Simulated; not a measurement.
# B2Pt3: a trial structure relaxed

The task: take a trial cell of B2Pt3 to zero force and stress.

Method: DFT PBE, scalar-relativistic, plane waves, PAW.

**1. The structure to begin with**

The structure is hexagonal, space group P-6m2 (No. 187). The conventional cell has a = 4.408 Å, b = 4.408 Å, c = 4.340 Å, α = 90.00°, β = 90.00°, γ = 120.00°. Around B (site symmetry 3m) lie 1 B at 1.29 Å. Pt (site symmetry mm2) has 4 Pt at 2.08 to 2.33 Å and 4 B at 2.30 Å as nearest neighbours.

Structure file:

```xyz
5
Lattice="4.4085 0.0000 0.0000 -2.2042 3.8178 0.0000 0.0000 0.0000 4.3398" Properties=species:S:1:pos:R:3 pbc="T T T"
B     2.2042    1.2726    0.6466
B     2.2042    1.2726    3.6932
Pt   -1.1661    3.2185    0.0000
Pt    0.0000    1.1987    0.0000
Pt    1.1661    3.2185    0.0000
```

A structure generator made this guess: random cell by space group and Wyckoff sites (P-6m2, No. 187). The dimensions are guesses.

**2. A first look at the guess**

input.yaml reads:

```yaml
crystal:
  lattice:
    - [4.40845723, 0.0, 0.0]
    - [-2.20422861, 3.81783595, 0.0]
    - [0.0, 0.0, 4.33978225]
  atoms:
    - { symbol: B, position: [0.66666667, 0.33333333, 0.14899631] }
    - { symbol: B, position: [0.66666667, 0.33333333, 0.85100369] }
    - { symbol: Pt, position: [0.15698813, 0.84301187, 0.0] }
    - { symbol: Pt, position: [0.15698813, 0.31397627, 0.0] }
    - { symbol: Pt, position: [0.68602373, 0.84301187, 0.0] }
basis:
  ecutwfc: 420
kpoints:
  mp_grid: { grid: [6, 6, 4] }
hamiltonian:
  xc: pbe
scf:
  occupations: { method: gaussian, width: 0.1 }
  lower_state_search: "off"
output:
  forces: true
  stress: true
  eigenvalues: true
```

Started as:

```
dft run input.yaml --threads 1 --pin off --max-ram 2560MiB --backend cpu --events-out ev --progress --plain --runs-dir out
```

Output (excerpt; [...] marks lines left out):

```text
[...]
SCF converged after 9 iterations
Free energy (F): -37862.032967 eV
[...]
E sigma→0 (E₀):  -37862.016748 eV
Entropy (-TS):   -0.032438 eV (-6.488 meV/atom)
Fermi energy:    15.714729 eV
[...]
--- Forces (eV/Å), atoms counted from 1 ---
  atom   1  B     -0.00000000     0.00000000    15.21216970
  atom   2  B     -0.00000000     0.00000000   -15.21216970
  atom   3  Pt    16.33883420    -9.43323034     0.00000000
  atom   4  Pt     0.00000001    18.86646065     0.00000000
  atom   5  Pt   -16.33883421    -9.43323032     0.00000000
[...]
--- Stress (GPa, compression-positive) ---
      168.650052      -0.000000       0.000000
       -0.000000     168.650052       0.000000
        0.000000       0.000000      35.657097
  P = ⅓ Tr σ = 124.3191 GPa (1243.191 kbar)
--- Band table (eV; the first three rows and the last of 21) ---
[...]
```


From the probe: pressure 124.3 GPa, largest force 18.87 eV/Å, gap on this mesh none (metal). A cheap, loose relaxation comes first.

(Continued in part 2 of 4.)

Timing: 5 of the runs behind this (inputs of 5 atoms) took 3.6 to 62 s of wall time each (median 42 s), on one thread of Intel Xeon Platinum 8488C (Sapphire Rapids). For example: PBE single point, 3.6 s; PBE cell relaxation (3 runs), 10 to 59 s each. Each time covers all that its run computed. The hosts were shared, so the times are rough. The program was a development build.
